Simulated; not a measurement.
# Hf3ZnN: a trial structure relaxed, part 2 of 3

Where does Hf3ZnN go from the start given, cubic perovskite type (Pm-3m, No. 221)?

DFT r2SCAN, scalar-relativistic, plane waves, PAW. Earlier steps stand in the parts before.

**3. Coarse relaxation**

Input file input.yaml:

```yaml
crystal:
  lattice:
    - [4.2889705703, 0.0, 0.0]
    - [0.0, 4.2889705703, 0.0]
    - [0.0, 0.0, 4.2889705703]
  atoms:
    - { symbol: Hf, position: [0.0, 0.5, 0.5] }
    - { symbol: Hf, position: [0.5, 0.0, 0.5] }
    - { symbol: Hf, position: [0.5, 0.5, 0.0] }
    - { symbol: Zn, position: [0.0, 0.0, 0.0] }
    - { symbol: "N", position: [0.5, 0.5, 0.5] }
basis:
  ecutwfc: 500
kpoints:
  mp_grid: { grid: [4, 4, 4] }
hamiltonian:
  xc: r2scan
scf:
  occupations: { method: gaussian, width: 0.1 }
  lower_state_search: "off"
output:
  forces: true
  stress: true
  eigenvalues: true
relax:
  adjacent_minimum: "off"
  f_tol: 0.04
  max_steps: 70
  cell: { stress_tol: 0.4 }
```

Command:

```
dft run input.yaml --threads 1 --pin off --max-ram 2560MiB --backend cpu --events-out ev --progress --plain --runs-dir out
```

Standard output:

```text
Warning: RAYON_NUM_THREADS=1 ignored (pool sized by the plan → 1); use --threads N
Engine: dft, aarch64-unknown-linux-gnu
Pseudopotentials: kind: paw
Pseudopotential: Hf, paw, valence charge 26, recommended cutoff 500 eV (meta_gga), Hf.paw
Pseudopotential: Zn, paw, valence charge 12, recommended cutoff 500 eV (meta_gga), Zn.paw
Pseudopotential: N, paw, valence charge 5, recommended cutoff 500 eV (meta_gga), N.paw
Functional definition: r2SCAN
  parameter k0 = 0.174
  parameter k1 = 0.065
  parameter a1 = 4.9479
  exchange = r2scan_x(k0 = k0, k1 = k1, a1 = a1)
  correlation = r2scan_c
Crystal: 5 atoms, lattice volume = 78.897 Å³
Basis set: ecut = 500 eV, 2007 PW (Γ), exchange–correlation on 128×128×128 points (64 copies of the dense FFT grid, shifted against one another)
Bands: 57, of which v1, the nominal top of the filled ones, is band 48 counted from 1 (47 counted from 0)
Symmetry: 48 space group operations
Space group: Pm-3m (ITA 221), of the structure as read, at distance tolerance 4.3e-5 Å
k-points: 10 of 64
Non-local potential: Hf, projectors of the file, l = 0: 3, l = 1: 2, l = 2: 2, l = 3: 3
Non-local potential: Zn, projectors of the file, l = 0: 2, l = 1: 2, l = 2: 3, l = 3: 1
Non-local potential: N, projectors of the file, l = 0: 2, l = 1: 2, l = 2: 1
PAW form: soft (Blöchl's): semilocal exchange-correlation on the pseudo side does not see the compensation charge
PAW frozen core: Hf, regenerated for the run's functional (the file was generated under x = pbe(κ = 0.804, μ = 0.2195149727645171), c = pbe(β = 0.06672455060314922))
PAW frozen core: Zn, regenerated for the run's functional (the file was generated under x = pbe(κ = 0.804, μ = 0.2195149727645171), c = pbe(β = 0.06672455060314922))
PAW frozen core: N, regenerated for the run's functional (the file was generated under x = pbe(κ = 0.804, μ = 0.2195149727645171), c = pbe(β = 0.06672455060314922))
PAW one-centre angular grid: Hf, 974 points (default); XC on 160 Gauss nodes
PAW one-centre angular grid: Zn, 590 points (default); XC on 261 of its mesh's 2673 points in the sphere
PAW one-centre angular grid: N, 302 points (default); XC on 160 Gauss nodes
Initial density: superposition of atomic densities (neutral atoms: chi_scale 0, normalization atom), corrected by the library's trained network
Initial wavefunctions: pseudopotential atomic-orbital guess
Functional: x = r2scan, c = r2scan; τ floored in thin density (d = 2e-4 eV/Å³)
SCF iter   1: F=-50913.390217 eV  HF=-50913.447041 eV  |F-HF|=5.68e-2  |Δ(HF+E_count)|=         —  Δρ=1.46e-2  dr2=9.94e-2  dr2_τ=2.20e-1  ethr=1.77e-3  ⟨swp⟩=5.5  Hψ=1832  notcnv=0  defer=1
preconditioner: auto → Resta (q_TF=auto, 2.814 Å⁻¹)  ε∞=6.1  [insulator: Δε(μ)=0.201 eV  Ē_g=17.526 eV  σ=0.100 eV  W_gap=0.73  n_scr=26 (ndim 8)  ℏωp=39.4 eV  f_vac=0.000  D(μ)=1.97/eV (n_scr^D=18)  ε∞_Penn≈6.1]
SCF iter   2: F=-50913.511327 eV  HF=-50913.534099 eV  |F-HF|=2.28e-2  |Δ(HF+E_count)|=   8.71e-2  Δρ=4.84e-3  dr2=1.70e-2  dr2_τ=3.35e-3  ethr=1.05e-4  ⟨swp⟩=2.0  Hψ=1245  notcnv=0  defer=25
SCF iter   3: F=-50913.526826 eV  HF=-50913.528371 eV  |F-HF|=1.55e-3  |Δ(HF+E_count)|=   5.73e-3  Δρ=3.81e-3  dr2=8.84e-3  dr2_τ=4.92e-4  ethr=1.79e-5  ⟨swp⟩=2.0  Hψ=967  notcnv=0  defer=25
SCF iter   4: F=-50913.527672 eV  HF=-50913.529930 eV  |F-HF|=2.26e-3  |Δ(HF+E_count)|=   1.56e-3  Δρ=1.71e-3  dr2=1.14e-3  dr2_τ=8.73e-5  ethr=9.31e-6  ⟨swp⟩=2.0  Hψ=941  notcnv=0  defer=25
SCF iter   5: F=-50913.529304 eV  HF=-50913.529309 eV  |F-HF|=5.10e-6  |Δ(HF+E_count)|=   6.21e-4  Δρ=4.29e-4  dr2=1.27e-4  dr2_τ=1.53e-5  ethr=1.20e-6  ⟨swp⟩=2.1  Hψ=1070  notcnv=0  defer=25
SCF iter   6: F=-50913.529377 eV  HF=-50913.529372 eV  |F-HF|=5.28e-6  |Δ(HF+E_count)|=   6.23e-5  Δρ=2.31e-4  dr2=3.76e-5  dr2_τ=1.18e-6  ethr=1.33e-7  ⟨swp⟩=2.0  Hψ=962  notcnv=0  defer=25
SCF iter   7: F=-50913.529380 eV  HF=-50913.529401 eV  |F-HF|=2.02e-5  |Δ(HF+E_count)|=   2.89e-5  Δρ=1.68e-4  dr2=2.42e-5  dr2_τ=3.50e-6  ethr=3.96e-8  ⟨swp⟩=2.0  Hψ=996  notcnv=0  defer=25
SCF iter   8: F=-50913.529395 eV  HF=-50913.529395 eV  |F-HF|=7.16e-9  |Δ(HF+E_count)|=   5.50e-6  Δρ=2.41e-5  dr2=3.79e-7  dr2_τ=1.71e-8  ethr=2.54e-8  ⟨swp⟩=2.0  Hψ=888  notcnv=0  defer=25
SCF iter   9: F=-50913.529395 eV  HF=-50913.529395 eV  |F-HF|=3.30e-8  |Δ(HF+E_count)|=   2.14e-7  Δρ=8.38e-6  dr2=5.59e-8  dr2_τ=2.33e-9  ethr=1.05e-10  ⟨swp⟩=9.8  Hψ=2593  notcnv=0
SCF 1 converged in 9 iterations: F = -50913.529395 eV  dr2 = 5.59e-8
relax step   1: F+E_penalty+E_count = -50913.52939531 eV  Δ(F+E_penalty+E_count) = +0.000e0 eV  max|allowed force component| = 4.022e-28 eV/Å  Δτ_max = 0.0000 Å  P = +10.436 GPa  Ω = 78.897 Å³  (9 SCF iters, dr2 threshold 1.00e-7 eV, accepted)
Crystal: 5 atoms, lattice volume = 87.016 Å³
Basis set: ecut = 500 eV, 2205 PW (Γ), exchange–correlation on 128×128×128 points (64 copies of the dense FFT grid, shifted against one another)
Initial density: handed on by an earlier stage of this run
Initial wavefunctions: those handed on with the density
iter 1 solved again at ethr=1.63e-4 eV; its pass at ethr=3.10e-3 eV (dr2=1.55e-1 eV) is discarded
SCF iter   1: F=-50913.481592 eV  HF=-50912.964093 eV  |F-HF|=5.17e-1  |Δ(HF+E_count)|=         —  Δρ=1.26e-2  dr2=1.55e-1  dr2_τ=5.75e-1  ethr=1.63e-4  ⟨swp⟩=2.0  Hψ=3109  notcnv=0
preconditioner: auto → Resta (q_TF=auto, 2.769 Å⁻¹)  ε∞=5.8  [insulator: Δε(μ)=0.249 eV  Ē_g=17.179 eV  σ=0.100 eV  W_gap=0.81  n_scr=26 (ndim 8)  ℏωp=37.6 eV  f_vac=0.000  D(μ)=2.20/eV (n_scr^D=18)  ε∞_Penn≈5.8]
SCF iter   2: F=-50913.582976 eV  HF=-50913.607181 eV  |F-HF|=2.42e-2  |Δ(HF+E_count)|=   6.43e-1  Δρ=3.93e-3  dr2=2.01e-2  dr2_τ=8.47e-4  ethr=1.63e-4  ⟨swp⟩=2.8  Hψ=1205  notcnv=0
SCF iter   3: F=-50913.594503 eV  HF=-50913.600109 eV  |F-HF|=5.61e-3  |Δ(HF+E_count)|=   7.07e-3  Δρ=2.47e-3  dr2=6.72e-3  dr2_τ=4.65e-4  ethr=2.12e-5  ⟨swp⟩=2.0  Hψ=1038  notcnv=0
SCF iter   4: F=-50913.598744 eV  HF=-50913.598927 eV  |F-HF|=1.83e-4  |Δ(HF+E_count)|=   1.18e-3  Δρ=1.02e-3  dr2=6.87e-4  dr2_τ=3.02e-5  ethr=7.08e-6  ⟨swp⟩=2.0  Hψ=757  notcnv=0
SCF iter   5: F=-50913.598895 eV  HF=-50913.599154 eV  |F-HF|=2.60e-4  |Δ(HF+E_count)|=   2.27e-4  Δρ=5.89e-4  dr2=3.27e-4  dr2_τ=3.00e-5  ethr=7.23e-7  ⟨swp⟩=2.0  Hψ=1015  notcnv=0
SCF iter   6: F=-50913.599083 eV  HF=-50913.599112 eV  |F-HF|=2.95e-5  |Δ(HF+E_count)|=   4.20e-5  Δρ=3.36e-4  dr2=7.31e-5  dr2_τ=8.73e-7  ethr=3.45e-7  ⟨swp⟩=2.0  Hψ=875  notcnv=0
SCF iter   7: F=-50913.599099 eV  HF=-50913.599126 eV  |F-HF|=2.73e-5  |Δ(HF+E_count)|=   1.37e-5  Δρ=1.10e-4  dr2=1.02e-5  dr2_τ=1.55e-6  ethr=7.70e-8  ⟨swp⟩=2.0  Hψ=904  notcnv=0
SCF iter   8: F=-50913.599118 eV  HF=-50913.599118 eV  |F-HF|=2.59e-7  |Δ(HF+E_count)|=   8.39e-6  Δρ=4.42e-5  dr2=1.25e-6  dr2_τ=1.36e-7  ethr=1.07e-8  ⟨swp⟩=2.0  Hψ=1022  notcnv=0
SCF iter   9: F=-50913.599118 eV  HF=-50913.599118 eV  |F-HF|=2.59e-7  |Δ(HF+E_count)|=   7.49e-7  Δρ=1.88e-5  dr2=2.38e-7  dr2_τ=8.00e-8  ethr=5.26e-10  ⟨swp⟩=10.1  Hψ=3027  notcnv=0
SCF 2 converged in 9 iterations: F = -50913.599118 eV  dr2 = 2.38e-7
relax step   2: F+E_penalty+E_count = -50913.59911817 eV  Δ(F+E_penalty+E_count) = -6.972e-2 eV  max|allowed force component| = 2.443e-29 eV/Å  Δτ_max = 0.0000 Å  P = -6.246 GPa  Ω = 87.016 Å³  energy of the carried Pulay correction = -1.524e-3 eV  (9 SCF iters, dr2 threshold 5.00e-7 eV, accepted)
Crystal: 5 atoms, lattice volume = 83.788 Å³
Basis set: ecut = 500 eV, 2103 PW (Γ), exchange–correlation on 128×128×128 points (64 copies of the dense FFT grid, shifted against one another)
iter 1 solved again at ethr=2.04e-5 eV; its pass at ethr=3.10e-3 eV (dr2=1.94e-2 eV) is discarded
SCF iter   1: F=-50913.652746 eV  HF=-50913.563027 eV  |F-HF|=8.97e-2  |Δ(HF+E_count)|=         —  Δρ=4.60e-3  dr2=1.98e-2  dr2_τ=7.94e-2  ethr=2.04e-5  ⟨swp⟩=1.8  Hψ=2838  notcnv=0
preconditioner: auto → Resta (q_TF=auto, 2.786 Å⁻¹)  ε∞=6.0  [insulator: Δε(μ)=0.199 eV  Ē_g=17.117 eV  σ=0.100 eV  W_gap=0.72  n_scr=26 (ndim 8)  ℏωp=38.3 eV  f_vac=0.000  D(μ)=1.97/eV (n_scr^D=18)  ε∞_Penn≈6.0]
SCF iter   2: F=-50913.668554 eV  HF=-50913.671226 eV  |F-HF|=2.67e-3  |Δ(HF+E_count)|=   1.08e-1  Δρ=1.38e-3  dr2=2.04e-3  dr2_τ=1.36e-4  ethr=2.04e-5  ⟨swp⟩=2.1  Hψ=1181  notcnv=0
SCF iter   3: F=-50913.669782 eV  HF=-50913.670505 eV  |F-HF|=7.23e-4  |Δ(HF+E_count)|=   7.21e-4  Δρ=9.57e-4  dr2=8.84e-4  dr2_τ=4.80e-5  ethr=2.15e-6  ⟨swp⟩=2.0  Hψ=1014  notcnv=0
SCF iter   4: F=-50913.670361 eV  HF=-50913.670372 eV  |F-HF|=1.11e-5  |Δ(HF+E_count)|=   1.33e-4  Δρ=3.80e-4  dr2=8.31e-5  dr2_τ=4.26e-6  ethr=9.31e-7  ⟨swp⟩=2.0  Hψ=817  notcnv=0
SCF iter   5: F=-50913.670375 eV  HF=-50913.670404 eV  |F-HF|=2.86e-5  |Δ(HF+E_count)|=   3.16e-5  Δρ=2.11e-4  dr2=3.82e-5  dr2_τ=4.00e-6  ethr=8.75e-8  ⟨swp⟩=2.0  Hψ=947  notcnv=0
SCF iter   6: F=-50913.670396 eV  HF=-50913.670398 eV  |F-HF|=1.86e-6  |Δ(HF+E_count)|=   5.49e-6  Δρ=1.13e-4  dr2=7.90e-6  dr2_τ=1.69e-7  ethr=4.03e-8  ⟨swp⟩=2.0  Hψ=874  notcnv=0
SCF iter   7: F=-50913.670397 eV  HF=-50913.670401 eV  |F-HF|=3.76e-6  |Δ(HF+E_count)|=   2.84e-6  Δρ=4.80e-5  dr2=1.70e-6  dr2_τ=2.61e-7  ethr=8.31e-9  ⟨swp⟩=2.0  Hψ=899  notcnv=0
SCF iter   8: F=-50913.670400 eV  HF=-50913.670400 eV  |F-HF|=1.78e-8  |Δ(HF+E_count)|=   1.19e-6  Δρ=1.75e-5  dr2=2.32e-7  dr2_τ=2.23e-8  ethr=5.26e-10  ⟨swp⟩=8.9  Hψ=2876  notcnv=0
SCF 3 converged in 8 iterations: F = -50913.670400 eV  dr2 = 2.32e-7
relax step   3: F+E_penalty+E_count = -50913.67039974 eV  Δ(F+E_penalty+E_count) = -7.128e-2 eV  max|allowed force component| = 2.432e-29 eV/Å  Δτ_max = 0.0000 Å  P = -0.585 GPa  Ω = 83.788 Å³  energy of the carried Pulay correction = -9.365e-4 eV  (8 SCF iters, dr2 threshold 5.00e-7 eV, accepted)
Crystal: 5 atoms, lattice volume = 83.468 Å³
iter 1 solved again at ethr=2.56e-7 eV; its pass at ethr=3.10e-3 eV (dr2=2.44e-4 eV) is discarded
SCF iter   1: F=-50913.670817 eV  HF=-50913.669904 eV  |F-HF|=9.13e-4  |Δ(HF+E_count)|=         —  Δρ=4.90e-4  dr2=2.25e-4  dr2_τ=8.38e-4  ethr=2.56e-7  ⟨swp⟩=2.0  Hψ=2433  notcnv=0
preconditioner: auto → Resta (q_TF=auto, 2.788 Å⁻¹)  ε∞=6.0  [insulator: Δε(μ)=0.213 eV  Ē_g=17.157 eV  σ=0.100 eV  W_gap=0.74  n_scr=26 (ndim 8)  ℏωp=38.3 eV  f_vac=0.000  D(μ)=1.94/eV (n_scr^D=18)  ε∞_Penn≈6.0]
SCF iter   2: F=-50913.670986 eV  HF=-50913.671017 eV  |F-HF|=3.08e-5  |Δ(HF+E_count)|=   1.11e-3  Δρ=1.52e-4  dr2=2.54e-5  dr2_τ=1.38e-6  ethr=2.37e-7  ⟨swp⟩=2.0  Hψ=1045  notcnv=0
SCF iter   3: F=-50913.671001 eV  HF=-50913.671009 eV  |F-HF|=7.90e-6  |Δ(HF+E_count)|=   8.14e-6  Δρ=1.04e-4  dr2=1.01e-5  dr2_τ=6.33e-7  ethr=2.67e-8  ⟨swp⟩=2.0  Hψ=921  notcnv=0
SCF iter   4: F=-50913.671007 eV  HF=-50913.671007 eV  |F-HF|=5.58e-8  |Δ(HF+E_count)|=   1.36e-6  Δρ=4.23e-5  dr2=9.85e-7  dr2_τ=4.79e-8  ethr=1.06e-8  ⟨swp⟩=2.0  Hψ=738  notcnv=0
SCF iter   5: F=-50913.671007 eV  HF=-50913.671008 eV  |F-HF|=3.41e-7  |Δ(HF+E_count)|=   4.42e-7  Δρ=2.33e-5  dr2=4.67e-7  dr2_τ=4.26e-8  ethr=5.26e-10  ⟨swp⟩=7.0  Hψ=2671  notcnv=0
SCF 4 converged in 5 iterations: F = -50913.671007 eV  dr2 = 4.67e-7
relax step   4: F+E_penalty+E_count = -50913.67100746 eV  Δ(F+E_penalty+E_count) = -6.077e-4 eV  max|allowed force component| = 1.554e-29 eV/Å  Δτ_max = 0.0000 Å  P = +0.039 GPa  Ω = 83.468 Å³  energy of the carried Pulay correction = -8.769e-4 eV  (5 SCF iters, dr2 threshold 5.00e-7 eV, accepted)
Initial wavefunctions: pseudopotential atomic-orbital guess (no wavefunctions were taken with the density)
iter 1 solved again at ethr=2.33e-8 eV; its pass at ethr=3.10e-3 eV (dr2=2.21e-5 eV) is discarded
SCF iter   1: F=-50913.671971 eV  HF=-50913.671859 eV  |F-HF|=1.12e-4  |Δ(HF+E_count)|=         —  Δρ=1.77e-4  dr2=1.64e-6  dr2_τ=2.23e-6  ethr=2.33e-8  ⟨swp⟩=3.8  Hψ=3572  notcnv=0
preconditioner: auto → Resta (q_TF=auto, 2.788 Å⁻¹)  ε∞=6.0  [insulator: Δε(μ)=0.215 eV  Ē_g=17.161 eV  σ=0.100 eV  W_gap=0.74  n_scr=26 (ndim 8)  ℏωp=38.3 eV  f_vac=0.000  D(μ)=1.94/eV (n_scr^D=18)  ε∞_Penn≈6.0]
SCF iter   2: F=-50913.671981 eV  HF=-50913.671952 eV  |F-HF|=2.95e-5  |Δ(HF+E_count)|=   9.29e-5  Δρ=1.01e-4  dr2=1.36e-6  dr2_τ=1.60e-6  ethr=1.73e-9  ⟨swp⟩=2.0  Hψ=840  notcnv=0
SCF iter   3: F=-50913.671982 eV  HF=-50913.671980 eV  |F-HF|=1.36e-6  |Δ(HF+E_count)|=   2.83e-5  Δρ=2.54e-5  dr2=7.72e-8  dr2_τ=1.06e-7  ethr=1.44e-9  ⟨swp⟩=2.0  Hψ=816  notcnv=0
SCF iter   4: F=-50913.671982 eV  HF=-50913.671982 eV  |F-HF|=1.98e-8  |Δ(HF+E_count)|=   1.65e-6  Δρ=3.23e-6  dr2=4.18e-9  dr2_τ=1.26e-9  ethr=8.13e-11  ⟨swp⟩=2.9  Hψ=988  notcnv=0
SCF iter   5: F=-50913.671982 eV  HF=-50913.671982 eV  |F-HF|=3.30e-9  |Δ(HF+E_count)|=   2.16e-8  Δρ=2.18e-6  dr2=1.47e-9  dr2_τ=2.58e-10  ethr=3.37e-12  ⟨swp⟩=5.1  Hψ=2170  notcnv=0
SCF 5 converged in 5 iterations: F = -50913.671982 eV  dr2 = 1.47e-9
relax step   5: F+E_penalty+E_count = -50913.67198186 eV  Δ(F+E_penalty+E_count) = -9.744e-4 eV  max|allowed force component| = 2.595e-29 eV/Å  Δτ_max = 0.0000 Å  P = +0.049 GPa  Ω = 83.468 Å³  stress off target by 4.89e-2 GPa  SCF on the basis re-selected at this cell (its energy is not comparable with the rows above)  (5 SCF iters)
basis re-selected at this cell: Δ(F+E_penalty+E_count) = -9.744e-4 eV, ΔP = +0.010 GPa vs the last step (what re-selecting the basis moved, of the pressure what is left beyond the Pulay correction that the steps carried, after the strain that the cell walked since its last selection, with what the two solves' SCF thresholds leave and, on support functions, any second-order correction that the steps lacked; it is no measure of the basis error at this ecutwfc). This SCF's stress stands 4.89e-2 GPa from its target on what of the cell is left free (relax.cell.stress_tol is 4.00e-1 GPa) and its largest allowed force component is 2.60e-29 eV/Å (relax.f_tol is 4.00e-2 eV/Å): within both
SCF converged after 5 iterations
Free energy (F): -50913.671982 eV
Harris-Foulkes:  -50913.671982 eV  (|F-HF|=3.30e-9)
Internal energy: -50913.662268 eV  (E = F + TS)
E sigma→0 (E₀):  -50913.667125 eV
Entropy (-TS):   -0.009714 eV (-1.943 meV/atom)
Fermi energy:    19.165251 eV
--- Per-component energies (eV) ---
  E_band       = 162.522559
  E_kinetic    = 1539.417898
  E_local      = -17356.147067  (includes V_loc(G=0)·N_el)
  E_nonlocal   = -3089.583426
  E_hartree    = 8097.201603
  E_xc         = -1035.904481
  E_vxc        = -1021.989147  (∫ρ·V_xc dr)
  E_paw        = -22829.066622  (= ΣΔE_a)
  E_vpaw       = 3844.743460  (= ΣTr[D̂ρ^β])
  E_aug_tail   = -0.000035  (compensation charges beyond the density's cutoff)
  E_vtau       = 51.679357  (kinetic-family band-sum trace: ∫τ·v_τ [+ j·A + Jᵃ·Aᵃ] dr)
  E_ewald      = -16240.332520
  E_core_change = 0.752382  (= ΣΔE_core)
  E_smearing   = -0.009714  (= −TS)
  E_closure    = -0.000000  (closes the sum)
  Σ components = -50913.671982   (vs F -50913.671982, Δ=0.00e0)
--- Forces (eV/Å), atoms counted from 1 ---
  atom   1  Hf     0.00000000     0.00000000    -0.00000000
  atom   2  Hf     0.00000000    -0.00000000    -0.00000000
  atom   3  Hf    -0.00000000    -0.00000000    -0.00000000
  atom   4  Zn    -0.00000000    -0.00000000    -0.00000000
  atom   5  N      0.00000000     0.00000000     0.00000000
  max |Σ_I F_I| component: 3.85e-29 eV/Å
--- Stress (GPa, compression-positive) ---
        0.048949       0.000000      -0.000000
        0.000000       0.048949       0.000000
       -0.000000       0.000000       0.048949
  P = ⅓ Tr σ = 0.0489 GPa (0.489 kbar)
--- Band table (eV; the first three rows and the last of 10) ---
  k-point 0: bands = ["-44.9096", "-44.8149", "-44.8149", "-13.3536", "-13.3536", "-13.3536", "-12.8493", "-12.8493", "-12.8493", "-12.6207", "-12.6207", "-12.6207", "1.1015", "6.6768", "6.6768", "6.6768", "6.6892", "6.6925", "6.6925", "6.6925", "6.6999", "6.6999", "6.6999", "6.7387", "6.7387", "6.7387", "6.7626", "6.7626", "6.7626", "6.7662", "6.7662", "6.7855", "6.7855", "6.7855", "11.1817", "11.6605", "11.6605", "11.7374", "11.7374", "11.7374", "15.0965", "15.0965", "15.0965", "17.0008", "17.0008", "17.0660", "17.0660", "17.0660", "20.9711", "20.9711", "20.9711", "22.0372", "22.0372", "22.0372", "23.4943", "23.4943", "24.8206"]
  k-point 1: bands = ["-44.8975", "-44.8269", "-44.8148", "-13.2970", "-13.2970", "-13.2726", "-12.8718", "-12.8718", "-12.8566", "-12.7553", "-12.6590", "-12.6590", "1.4842", "6.6820", "6.6848", "6.6848", "6.6948", "6.6971", "6.6971", "6.6977", "6.7010", "6.7010", "6.7054", "6.7356", "6.7364", "6.7364", "6.7552", "6.7610", "6.7610", "6.7661", "6.7756", "6.7782", "6.7783", "6.7783", "11.6147", "11.7060", "11.7517", "11.7668", "11.7668", "11.8094", "13.6789", "14.7431", "14.7431", "16.1837", "17.2443", "17.3568", "17.3568", "17.6801", "20.0427", "20.6896", "20.6896", "21.4384", "23.1816", "23.1816", "23.4423", "24.0464", "24.0835"]
  k-point 2: bands = ["-44.8780", "-44.8463", "-44.8147", "-13.2224", "-13.2224", "-13.0788", "-13.0019", "-12.9158", "-12.9158", "-12.8640", "-12.6937", "-12.6937", "1.9092", "6.6825", "6.6952", "6.6952", "6.7004", "6.7004", "6.7006", "6.7018", "6.7018", "6.7120", "6.7126", "6.7320", "6.7384", "6.7384", "6.7384", "6.7545", "6.7545", "6.7661", "6.7697", "6.7712", "6.7712", "6.8051", "11.6129", "11.7485", "11.7659", "11.7974", "11.7974", "12.0041", "13.7103", "14.2889", "14.4904", "14.4904", "17.3811", "17.3811", "17.4634", "18.8478", "20.1254", "20.8563", "21.7143", "21.7143", "21.8679", "22.2845", "22.2845", "23.5416", "23.6923"]
  k-point 9: bands = ["-44.8459", "-44.8459", "-44.8459", "-13.8871", "-13.2251", "-13.2251", "-13.2251", "-12.6199", "-12.6199", "-12.6191", "-12.6191", "-12.6191", "3.3970", "6.6784", "6.6784", "6.6784", "6.7045", "6.7045", "6.7081", "6.7081", "6.7081", "6.7153", "6.7153", "6.7153", "6.7523", "6.7523", "6.7523", "6.7854", "6.7854", "6.7949", "6.7988", "6.7988", "6.7988", "6.9748", "11.0582", "11.0582", "11.0582", "11.8553", "11.8553", "11.9262", "11.9262", "11.9262", "13.3882", "18.0247", "18.0247", "18.0247", "18.9305", "18.9305", "18.9305", "19.9514", "19.9514", "19.9514", "22.9994", "22.9994", "24.9298", "25.4869", "25.4869"]
--- Relaxed structure (4 steps of the walk, 4 accepted, 1 SCFs on fresh bases) ---
  F+E_penalty+E_count = -50913.67198186 eV   max|allowed force component| = 2.595e-29 eV/Å   (the final SCF, on the basis selected at the relaxed cell)
  cell:  # Å, volume = 83.4679 Å³
    - [4.370251561373764, -1.4283980420871998e-33, 2.5679065925163143e-34]
    - [-1.3000027124613842e-33, 4.370251561373764, 0.0]
    - [6.419766481290786e-34, 0.0, 4.370251561373764]
  atoms:
    - { symbol: Hf, position: [5.86748829216224e-34, 0.5, 0.5] }
    - { symbol: Hf, position: [0.5, -4.5502970429005665e-34, 0.5] }
    - { symbol: Hf, position: [0.5, 0.5, -4.789786360948967e-35] }
    - { symbol: Zn, position: [-1.568655033209828e-33, 5.029275678995449e-34, -2.8738718165688877e-34] }
    - { symbol: N, position: [0.5, 0.5, 0.5] }
```

It took 31 s on 1 thread of Arm Neoverse V2, shared host; peak memory 0.53 GiB.

Relaxation path:

| step | E - E(step 1) (eV/cell) | largest force component (eV/Å) | pressure (GPa) | volume (Å³) |
| --- | --- | --- | --- | --- |
| 1 | 0.0000 | 0.0000 | 10.44 | 78.90 |
| 2 | -0.0697 | 0.0000 | -6.25 | 87.02 |
| 3 | -0.1410 | 0.0000 | -0.59 | 83.79 |
| 4 | -0.1416 | 0.0000 | 0.04 | 83.47 |
| 5 | -0.1426 | 0.0000 | 0.05 | 83.47 |

Step 1 is the start. Step 5 repeats the geometry before it on a plane-wave basis chosen anew for that cell, so its energy need not be comparable with the rows above.

|  | before | after | change |
| --- | --- | --- | --- |
| a (Å) | 4.289 | 4.370 | +1.9 % |
| b (Å) | 4.289 | 4.370 | +1.9 % |
| c (Å) | 4.289 | 4.370 | +1.9 % |
| volume (Å³/atom) | 15.78 | 16.69 | +5.8 % |
| shortest distance (Å) | 2.144 | 2.185 | +1.9 % |
| space group (0.01 Å) | Pm-3m | Pm-3m | same |

The run keeps the 48 symmetry operations of the start, so it could not have lowered the symmetry.

[end of part 2 of 3]
